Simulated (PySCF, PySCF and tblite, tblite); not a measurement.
# C₆H₇BO₂: telling isomers apart by computed NMR

Aim: see whether computed shieldings tell isomers of C₆H₇BO₂ apart.

Programs: PySCF 2.14.0 with density-fitted response routines of our own, and tblite 0.8.0. All values are computed, except where a source is named. Atoms count from 0 throughout.

### 1 The starting structure

16 atoms, charge 0, multiplicity 1; geometry from: UFF geometry. This is the first candidate.

Bonds of the start (Å): B6–O7 1.46, B6–O8 1.46, C0–C1 1.32, C0–H10 1.07, C0–H9 1.09, C1–C2 1.47, C1–C5 1.47, C2–C3 1.31, C2–H11 1.07, C3–C4 1.47, C3–H12 1.08, C4–C5 1.33, C4–H13 1.08, C5–B6 1.57, O7–H14 0.99, O8–H15 0.98.

### 2 GFN2-xTB relaxation, isomer A, conformer 1

Job settings and geometry (Å):

```
{"job": {"xc": "GFN2-xTB", "basis": "xTB", "kind": "relax"}, "charge": 0, "multiplicity": 1}
C      0.429300     2.071600     0.117100
C      0.711800     0.781400     0.050200
C      2.073300     0.219900     0.068400
C      1.960600    -1.087000    -0.021200
C      0.545900    -1.466700    -0.063700
C     -0.204300    -0.366700    -0.030400
B     -1.774000    -0.367100    -0.069600
O     -2.527000     0.879800     0.016100
O     -2.489200    -1.641000    -0.172600
H     -0.604300     2.422900     0.109100
H      1.209200     2.808800     0.176400
H      2.988800     0.774100     0.122000
H      2.791700    -1.780100    -0.019600
H      0.174600    -2.478800    -0.140300
H     -2.693000     1.021800     0.982100
H     -2.601100    -1.784000    -1.135400
```

The run is started by

```
> OMP_NUM_THREADS=1 python ens_run.py task.json out
```

One launch serves the whole session.

Output:

```text
step      E/eV     max force
  0    -700.74050    2.443
  1    -700.96352    1.564
  2    -701.05406    0.740
  3    -701.08815    0.827
  4    -701.10430    0.453
  5    -701.12135    0.290
  6    -701.12732    0.308
  7    -701.13537    0.257
  8    -701.13997    0.196
  9    -701.14473    0.174
 10    -701.14734    0.161
 11    -701.14929    0.193
 12    -701.15209    0.230
 13    -701.16181    0.361
 14    -701.06101    2.753
 15    -701.17726    0.445
 16    -701.19335    0.480
 17    -701.03796    2.897
 18    -701.21234    1.484
 19    -701.24147    2.711
 20    -701.34671    1.950
 21    -701.44876    0.776
 22    -701.39607    3.253
 23    -701.56844    0.818
 24    -701.62321    0.711
 25    -701.64357    2.549
 26    -701.76075    0.626
 27    -701.79849    0.577
 28    -701.83201    1.502
 29    -701.86496    0.492
 30    -701.88064    0.523
 31    -701.91253    0.437
 32    -701.92997    0.419
 33    -701.95955    0.231
 34    -701.97051    0.224
 35    -701.97631    0.244
 36    -701.98091    0.175
 37    -701.98476    0.152
 38    -701.99002    0.134
 39    -701.99321    0.156
 40    -701.99633    0.156
 41    -701.99857    0.125
 42    -702.00107    0.128
 43    -702.00400    0.124
 44    -702.00734    0.151
 45    -702.01028    0.188
 46    -702.01265    0.183
 47    -702.01451    0.119
 48    -702.01606    0.090
 49    -702.01775    0.093
 50    -702.01936    0.120
 51    -702.02047    0.117
 52    -702.02122    0.074
 53    -702.02194    0.073
 54    -702.02265    0.064
 55    -702.02326    0.071
 56    -702.02374    0.061
 57    -702.02418    0.066
 58    -702.02465    0.055
 59    -702.02507    0.051
 60    -702.02540    0.052
 61    -702.02570    0.062
 62    -702.02601    0.056
 63    -702.02630    0.041
 64    -702.02654    0.040
 65    -702.02654    0.040
 66    -702.02665    0.033
 67    -702.02696    0.045
 68    -702.02713    0.033
 69    -702.02730    0.032
 70    -702.02754    0.037
 71    -702.02781    0.044
 72    -702.02803    0.035
 73    -702.02820    0.033
 74    -702.02839    0.033
 75    -702.02863    0.046
 76    -702.02887    0.046
 77    -702.02906    0.034
 78    -702.02925    0.044
 79    -702.02954    0.065
 80    -702.02992    0.068
 81    -702.03030    0.060
 82    -702.03061    0.051
 83    -702.03092    0.048
 84    -702.03131    0.067
 85    -702.03168    0.059
 86    -702.03196    0.043
 87    -702.03218    0.042
 88    -702.03245    0.048
 89    -702.03275    0.050
 90    -702.03301    0.037
 91    -702.03317    0.032
 92    -702.03331    0.030
 93    -702.03348    0.037
 94    -702.03368    0.036
 95    -702.03389    0.047
 96    -702.03410    0.046
 97    -702.03434    0.041
 98    -702.03460    0.041
 99    -702.03483    0.039
100    -702.03501    0.039
101    -702.03517    0.032
102    -702.03537    0.035
103    -702.03558    0.038
104    -702.03577    0.037
105    -702.03596    0.045
106    -702.03618    0.046
107    -702.03645    0.041
108    -702.03671    0.037
109    -702.03685    0.026
110    -702.03693    0.022
111    -702.03701    0.021
112    -702.03711    0.024
113    -702.03721    0.026
114    -702.03730    0.026
115    -702.03741    0.032
116    -702.03756    0.036
117    -702.03782    0.041
118    -702.03816    0.044
119    -702.03852    0.054
120    -702.03875    0.055
121    -702.03892    0.037
122    -702.03908    0.037
123    -702.03946    0.048
124    -702.03963    0.038
125    -702.03984    0.024
126    -702.03992    0.024
127    -702.03997    0.022
128    -702.04003    0.027
129    -702.04009    0.028
130    -702.04019    0.016
131    -702.04022    0.018
132    -702.04025    0.013
133    -702.04027    0.012
134    -702.04030    0.012
135    -702.04032    0.009
136    -702.04034    0.008
137    -702.04035    0.009
138    -702.04037    0.008
139    -702.04038    0.012
140    -702.04041    0.013
141    -702.04043    0.015
142    -702.04045    0.012
143    -702.04047    0.011
144    -702.04048    0.010
145    -702.04049    0.008
146    -702.04050    0.007
147    -702.04050    0.005
148    -702.04050    0.003
```

The energy fell by 1.300 eV, and the atoms moved 0.41 Å (root mean square).

GFN2-xTB relaxation, isomer A, conformer 2:

Job settings and geometry (Å):

```
{"job": {"xc": "GFN2-xTB", "basis": "xTB", "kind": "relax"}, "charge": 0, "multiplicity": 1}
C     -0.464600     2.068900     0.043300
C     -0.744500     0.773500    -0.044800
C     -2.064400     0.180400    -0.020700
C     -1.941900    -1.122100    -0.135000
C     -0.520500    -1.467400    -0.200900
C      0.196500    -0.351000    -0.157200
B      1.776800    -0.313800    -0.214100
O      2.529600    -1.559900    -0.351600
O      2.510900     0.942000    -0.129300
H      0.534700     2.444400     0.030400
H     -1.283800     2.786100     0.125800
H     -3.017700     0.711500     0.054100
H     -2.765600    -1.834300    -0.135500
H     -0.115800    -2.469000    -0.299400
H      2.689200    -1.856900     0.574600
H      2.673600     1.076500     0.848900
```

Output:

```text
step      E/eV     max force
  0    -700.59068    2.546
  1    -700.83455    1.917
  2    -700.93032    0.796
  3    -700.96475    0.725
  4    -700.98162    0.534
  5    -701.01685    0.431
  6    -701.03645    0.579
  7    -701.08032    0.723
  8    -701.12148    0.751
  9    -701.18695    1.028
 10    -701.26033    0.848
 11    -701.29933    1.827
 12    -701.40542    0.831
 13    -701.47426    0.629
 14    -701.54385    1.495
 15    -701.61416    0.874
 16    -701.66739    0.658
 17    -701.73701    0.906
 18    -701.76741    0.553
 19    -701.80219    0.490
 20    -701.83360    0.291
 21    -701.84558    0.340
 22    -701.86929    0.403
 23    -701.88525    0.326
 24    -701.89728    0.224
 25    -701.90301    0.215
 26    -701.90692    0.161
 27    -701.91076    0.144
 28    -701.91451    0.140
 29    -701.91764    0.119
 30    -701.91992    0.112
 31    -701.92179    0.107
 32    -701.92396    0.180
 33    -701.92697    0.174
 34    -701.93074    0.136
 35    -701.93461    0.151
 36    -701.93826    0.136
 37    -701.94104    0.135
 38    -701.94271    0.087
 39    -701.94364    0.072
 40    -701.94435    0.085
 41    -701.94522    0.072
 42    -701.94606    0.081
 43    -701.94671    0.065
 44    -701.94719    0.053
 45    -701.94765    0.057
 46    -701.94815    0.049
 47    -701.94864    0.065
 48    -701.94909    0.070
 49    -701.94962    0.058
 50    -701.95026    0.061
 51    -701.95097    0.067
 52    -701.95166    0.065
 53    -701.95231    0.074
 54    -701.95297    0.078
 55    -701.95357    0.079
 56    -701.95403    0.049
 57    -701.95436    0.042
 58    -701.95466    0.037
 59    -701.95466    0.037
 60    -701.95476    0.028
 61    -701.95499    0.026
 62    -701.95506    0.033
 63    -701.95516    0.030
 64    -701.95524    0.027
 65    -701.95533    0.023
 66    -701.95538    0.018
 67    -701.95541    0.019
 68    -701.95545    0.017
 69    -701.95550    0.019
 70    -701.95553    0.014
 71    -701.95554    0.011
 72    -701.95556    0.012
 73    -701.95558    0.013
 74    -701.95560    0.012
 75    -701.95561    0.011
 76    -701.95563    0.012
 77    -701.95564    0.010
 78    -701.95566    0.008
 79    -701.95566    0.007
 80    -701.95567    0.007
 81    -701.95568    0.007
 82    -701.95569    0.007
 83    -701.95570    0.007
 84    -701.95571    0.007
 85    -701.95571    0.006
 86    -701.95572    0.006
 87    -701.95573    0.007
 88    -701.95573    0.007
 89    -701.95574    0.006
 90    -701.95574    0.008
 91    -701.95575    0.009
 92    -701.95576    0.008
 93    -701.95578    0.010
 94    -701.95579    0.008
 95    -701.95579    0.007
 96    -701.95580    0.006
 97    -701.95580    0.005
 98    -701.95581    0.006
 99    -701.95581    0.005
100    -701.95581    0.004
```

Gain 1.365 eV; displacement 0.37 Å root mean square.

### 3 Shieldings, isomer A, conformer 1: PBE0/pcSseg-1

Job settings and geometry (Å):

```
{"job": {"xc": "PBE0", "basis": "pcSseg-1", "kind": "nmr", "pop": true}, "charge": 0, "multiplicity": 1}
C      0.480301     2.076269     0.264647
C      0.761086     0.782916     0.091309
C      2.089208     0.185716    -0.004650
C      1.941947    -1.140401    -0.176156
C      0.527954    -1.450192    -0.198356
C     -0.209898    -0.319971    -0.040271
B     -1.769083    -0.214258    -0.005265
O     -2.382189     0.982801     0.161732
O     -2.577741    -1.308566    -0.138496
H     -0.539756     2.413026     0.323259
H      1.260253     2.816195     0.350612
H      3.003822     0.745398     0.056219
H      2.720118    -1.875422    -0.281791
H      0.152567    -2.452730    -0.324635
H     -3.337780     0.911115     0.165462
H     -2.128409    -2.142951    -0.255031
```

Output:

```text
coarse grid: 14120 points
cycle   1  E = -407.4833714049  dE =  1.599e+00  |g| = 8.821e-01  |ddm| = 3.877e+00
cycle   2  E = -407.3797720866  dE =  1.036e-01  |g| = 1.182e+00  |ddm| = 1.570e+00
cycle   3  E = -407.6306341568  dE = -2.509e-01  |g| = 9.035e-02  |ddm| = 9.219e-01
cycle   4  E = -407.6322283145  dE = -1.594e-03  |g| = 3.601e-02  |ddm| = 9.474e-02
cycle   5  E = -407.6324629910  dE = -2.347e-04  |g| = 1.834e-02  |ddm| = 4.204e-02
cycle   6  E = -407.6325465935  dE = -8.360e-05  |g| = 4.869e-03  |ddm| = 2.077e-02
cycle   7  E = -407.6325528474  dE = -6.254e-06  |g| = 1.423e-03  |ddm| = 5.006e-03
final grid: 138480 points
cycle   8  E = -407.7039052311  dE = -5.090e-05  |g| = 8.035e-03  |ddm| = 4.778e-02
cycle   9  E = -407.7038996638  dE =  5.567e-06  |g| = 9.909e-03  |ddm| = 1.530e-02
cycle  10  E = -407.7039200932  dE = -2.043e-05  |g| = 1.080e-03  |ddm| = 8.150e-03
cycle  11  E = -407.7039203130  dE = -2.198e-07  |g| = 1.903e-04  |ddm| = 8.590e-04
cycle  12  E = -407.7039203178  dE = -4.780e-09  |g| = 1.149e-04  |ddm| = 2.324e-04
cycle  13  E = -407.7039203212  dE = -3.435e-09  |g| = 3.763e-05  |ddm| = 1.338e-04
cycle  14  E = -407.7039203216  dE = -3.303e-10  |g| = 1.191e-05  |ddm| = 4.219e-05
converged SCF energy = -407.7039203216

GIAO shielding tensors (ppm)
atom      isotropic    diamagn.    paramagn.     s11        s22        s33       span
  0 C       45.504     253.217    -207.713    -49.399     22.430    163.482    212.880
  1 C       26.401     259.158    -232.756    -76.270     18.620    136.853    213.123
  2 C       49.093     250.621    -201.527    -52.399     56.500    143.180    195.579
  3 C       48.765     254.131    -205.366    -51.468     49.475    148.289    199.757
  4 C       35.892     255.664    -219.772    -75.579     42.162    141.094    216.673
  5 C       53.336     253.763    -200.427    -46.584     44.917    161.676    208.260
  6 B       76.139     196.479    -120.340     64.948     72.305     91.165     26.217
  7 O      228.034     387.609    -159.576    141.469    261.122    281.510    140.042
  8 O      225.959     387.235    -161.276    122.208    275.614    280.054    157.846
  9 H       24.122      31.323      -7.202     20.517     23.152     28.697      8.180
 10 H       25.125      29.345      -4.220     23.194     23.860     28.321      5.127
 11 H       25.036      31.767      -6.731     23.970     24.339     26.798      2.829
 12 H       24.989      30.859      -5.870     23.718     24.361     26.887      3.169
 13 H       24.673      33.871      -9.198     22.303     23.266     28.451      6.147
 14 H       27.699      29.858      -2.159     21.360     24.241     37.496     16.136
 15 H       27.280      33.002      -5.722     19.701     25.462     36.678     16.977
```

It took 21 s on 1 thread of Arm Neoverse V2, shared host; peak memory 0.85 GiB.

This run: HOMO -6.50 eV, LUMO -2.06 eV; dipole 0.58 D.

### 4 Shieldings, isomer A, conformer 2: PBE0/pcSseg-1

Job settings and geometry (Å):

```
{"job": {"xc": "PBE0", "basis": "pcSseg-1", "kind": "nmr", "pop": false}, "charge": 0, "multiplicity": 1}
C     -0.512648     2.059821     0.084139
C     -0.815718     0.764146    -0.016634
C     -2.153477     0.193210    -0.147375
C     -2.034739    -1.144980    -0.217098
C     -0.631279    -1.491473    -0.136491
C      0.125874    -0.370751    -0.016278
B      1.677194    -0.324788     0.100616
O      2.343544    -1.510756     0.044624
O      2.322166     0.866635     0.255402
H      0.510142     2.379399     0.178446
H     -1.276716     2.820997     0.076120
H     -3.053296     0.779205    -0.178439
H     -2.828413    -1.864383    -0.316004
H     -0.254941    -2.497794    -0.167571
H      3.297878    -1.473254     0.120188
H      3.276831     0.823709     0.324945
```

Output:

```text
coarse grid: 14120 points
cycle   1  E = -407.4735171953  dE =  1.605e+00  |g| = 8.945e-01  |ddm| = 3.889e+00
cycle   2  E = -407.3739083799  dE =  9.961e-02  |g| = 1.179e+00  |ddm| = 1.524e+00
cycle   3  E = -407.6257643246  dE = -2.519e-01  |g| = 9.034e-02  |ddm| = 8.809e-01
cycle   4  E = -407.6272970351  dE = -1.533e-03  |g| = 3.928e-02  |ddm| = 8.797e-02
cycle   5  E = -407.6275977246  dE = -3.007e-04  |g| = 1.872e-02  |ddm| = 4.279e-02
cycle   6  E = -407.6276882714  dE = -9.055e-05  |g| = 4.493e-03  |ddm| = 2.061e-02
cycle   7  E = -407.6276926261  dE = -4.355e-06  |g| = 1.800e-03  |ddm| = 5.184e-03
final grid: 138480 points
cycle   8  E = -407.6989488681  dE = -4.395e-05  |g| = 8.965e-03  |ddm| = 4.566e-02
cycle   9  E = -407.6989240356  dE =  2.483e-05  |g| = 1.347e-02  |ddm| = 1.911e-02
cycle  10  E = -407.6989666430  dE = -4.261e-05  |g| = 2.686e-03  |ddm| = 1.294e-02
cycle  11  E = -407.6989686340  dE = -1.991e-06  |g| = 4.479e-04  |ddm| = 2.626e-03
cycle  12  E = -407.6989686777  dE = -4.365e-08  |g| = 1.470e-04  |ddm| = 4.676e-04
cycle  13  E = -407.6989686819  dE = -4.156e-09  |g| = 3.440e-05  |ddm| = 1.233e-04
cycle  14  E = -407.6989686821  dE = -2.145e-10  |g| = 1.642e-05  |ddm| = 3.957e-05
converged SCF energy = -407.6989686821

GIAO shielding tensors (ppm)
atom      isotropic    diamagn.    paramagn.     s11        s22        s33       span
  0 C       48.967     253.307    -204.341    -44.755     28.425    163.230    207.985
  1 C       25.410     258.706    -233.297    -77.373     16.391    137.212    214.585
  2 C       49.453     250.197    -200.744    -51.849     58.037    142.171    194.020
  3 C       47.599     254.603    -207.005    -53.637     48.394    148.038    201.675
  4 C       29.990     252.599    -222.609    -83.010     31.943    141.038    224.048
  5 C       54.171     250.309    -196.137    -45.350     46.969    160.895    206.245
  6 B       76.585     196.404    -119.818     66.447     73.305     90.003     23.556
  7 O      221.970     385.721    -163.750    144.521    253.253    268.136    123.615
  8 O      223.236     387.810    -164.573    150.936    258.439    260.334    109.398
  9 H       24.397      31.494      -7.097     20.827     23.502     28.860      8.033
 10 H       25.289      29.232      -3.943     23.518     23.939     28.409      4.891
 11 H       25.108      31.516      -6.408     24.118     24.395     26.811      2.693
 12 H       24.921      30.622      -5.701     23.780     24.115     26.868      3.089
 13 H       24.062      32.346      -8.284     21.519     22.477     28.190      6.671
 14 H       28.691      30.752      -2.061     22.953     24.567     38.554     15.601
 15 H       28.633      31.250      -2.616     22.721     24.739     38.440     15.719
```

Wall time 19 s (1 thread of Arm Neoverse V2, shared host); peak memory 0.85 GiB.

Key values: HOMO -6.26 eV, LUMO -1.85 eV; dipole 2.48 D.

### 5 Boltzmann average, isomer A: properties at PBE0/pcSseg-1

Job settings and geometry (Å):

```
{"job": {"study": "conf", "smiles": "C=C1C=CC=C1B(O)O", "search": {"seed": 7504, "n_embed": 150, "ff_keep": 22, "window": 2.5, "nmax": 6, "temps": [250, 298.15, 350], "t_ref": 298.15, "order": 0.002}, "level": {"nmr": {"xc": "PBE0", "basis": "pcSseg-1"}}, "kind": "conf"}, "charge": 0, "multiplicity": 1}
C      0.480301     2.076269     0.264647
C      0.761086     0.782916     0.091309
C      2.089208     0.185716    -0.004650
C      1.941947    -1.140401    -0.176156
C      0.527954    -1.450192    -0.198356
C     -0.209898    -0.319971    -0.040271
B     -1.769083    -0.214258    -0.005265
O     -2.382189     0.982801     0.161732
O     -2.577741    -1.308566    -0.138496
H     -0.539756     2.413026     0.323259
H      1.260253     2.816195     0.350612
H      3.003822     0.745398     0.056219
H      2.720118    -1.875422    -0.281791
H      0.152567    -2.452730    -0.324635
H     -3.337780     0.911115     0.165462
H     -2.128409    -2.142951    -0.255031
```

Output:

```text
conformer  sym    E(xTB)   E(DFT)   G(298.15 K)  weight  dipole/D
    1     Cs      0.000    0.000    0.000   0.9934    0.576
    2     Cs      1.953    3.198    2.970   0.0066    2.481

mean shielding (ppm) by class
class atoms           250 K   298.15 K      350 K
  0 C  0             45.513     45.527     45.552
  1 C  1             26.399     26.395     26.388
  2 C  2             49.094     49.096     49.098
  3 C  3             48.763     48.758     48.749
  4 C  4             35.878     35.853     35.811
  5 C  5             53.339     53.342     53.348
  6 B  6              76.14     76.142     76.145
  7 O  7,8          226.985    226.967    226.935
  8 H  9             24.122     24.124     24.126
  9 H  10            25.126     25.126     25.128
 10 H  11            25.036     25.036     25.037
 11 H  12            24.989     24.989     24.988
 12 H  13            24.672     24.669     24.665
 13 H  14,15         27.493     27.497     27.506
```

The search (ETKDG and KDG, UFF, GFN2-xTB) embedded 150 structures, kept 2 distinct ones after the force field and 2 after xTB; 2 were carried on (window 2.5 kcal/mol at the search's own energies). Energies: PBE0/pcSseg-1 with D3(BJ).

Conformer by conformer (298 K):

| no. | group | mirror pair | ΔE xTB | ΔE DFT | ΔG | weight (%) | μ (D) | C1–C5–B6–O7 (°) | O8–B6–O7–H14 (°) | O7–B6–O8–H15 (°) | A, B, C (GHz) |
| --- | --- | --- | --- | --- | --- | --- | --- | --- | --- | --- | --- |
| 1 | Cs | no | 0.00 | 0.00 | 0.00 | 99.3 | 0.58 | 0 | 0 | -180 | 2.86, 1.37, 0.92 |
| 2 | Cs | no | 1.95 | 3.20 | 2.97 | 0.7 | 2.48 | -178 | 0 | 0 | 2.85, 1.38, 0.93 |

Energies in kcal/mol. ΔG holds xTB vibrations and rotation, symmetry numbers and mirror pairs.

Weights (%) by temperature:

| no. | 250 K | 298 K | 350 K |
| --- | --- | --- | --- |
| 1 | 99.7 | 99.3 | 98.6 |
| 2 | 0.3 | 0.7 | 1.4 |

Other ways of weighting, at the same temperature:

| scheme | 1 | 2 | mean μ (D) |
| --- | --- | --- | --- |
| DFT free energy | 99 | 1 | 0.59 |
| DFT energy, symmetry counted | 100 | 0 | 0.58 |
| DFT energy alone | 100 | 0 | 0.58 |
| xTB energy, symmetry counted | 96 | 4 | 0.64 |
| xTB free energy | 95 | 5 | 0.67 |
| lowest conformer only | 100 | 0 | 0.58 |
| equal weights | 50 | 50 | 1.53 |

Shifts against references run at the same level (¹H TMS 31.72, ¹³C TMS 186.9, ¹⁷O H2O 336.1, ¹¹B BF3·OEt2 100.1 ppm of shielding), by class of atoms, at 298 K:

| atoms | environment | no. 1 | no. 2 | average |
| --- | --- | --- | --- | --- |
| C1 | fully substituted alkene carbon | 160.5 | 161.5 | 160.5 |
| C4 | alkene CH | 151.0 | 156.9 | 151.1 |
| C0 | terminal =CH2 carbon | 141.4 | 138.0 | 141.4 |
| C3 | alkene CH | 138.2 | 139.3 | 138.2 |
| C2 | alkene CH | 137.8 | 137.5 | 137.8 |
| C5 | fully substituted alkene carbon | 133.6 | 132.8 | 133.6 |
| H9 | hydrogen on a terminal =CH2 carbon | 7.59 | 7.32 | 7.59 |
| H13 | hydrogen on an alkene CH | 7.04 | 7.65 | 7.05 |
| H12 | hydrogen on an alkene CH | 6.73 | 6.80 | 6.73 |
| H11 | hydrogen on an alkene CH | 6.68 | 6.61 | 6.68 |
| H10 | hydrogen on a terminal =CH2 carbon | 6.59 | 6.43 | 6.59 |
| H14, H15 | hydrogen on an oxygen bonded to B | 4.23 | 3.05 | 4.22 |
| B6 | boron bonded to C, 2 O | 23.9 | 23.5 | 23.9 |
| O7, O8 | oxygen bonded to B, H | 109.1 | 113.5 | 109.1 |

Effective distances for nuclear Overhauser effects, ⟨r⁻⁶⟩^(−1/6) over all pairs of two classes (Å): H9···H10 1.84; H13···H14 2.58; H12···H13 2.63; H11···H12 2.66; H10···H11 2.72; H9···H14 3.52; H9···H11 3.93.

[end of part 1 of 4]
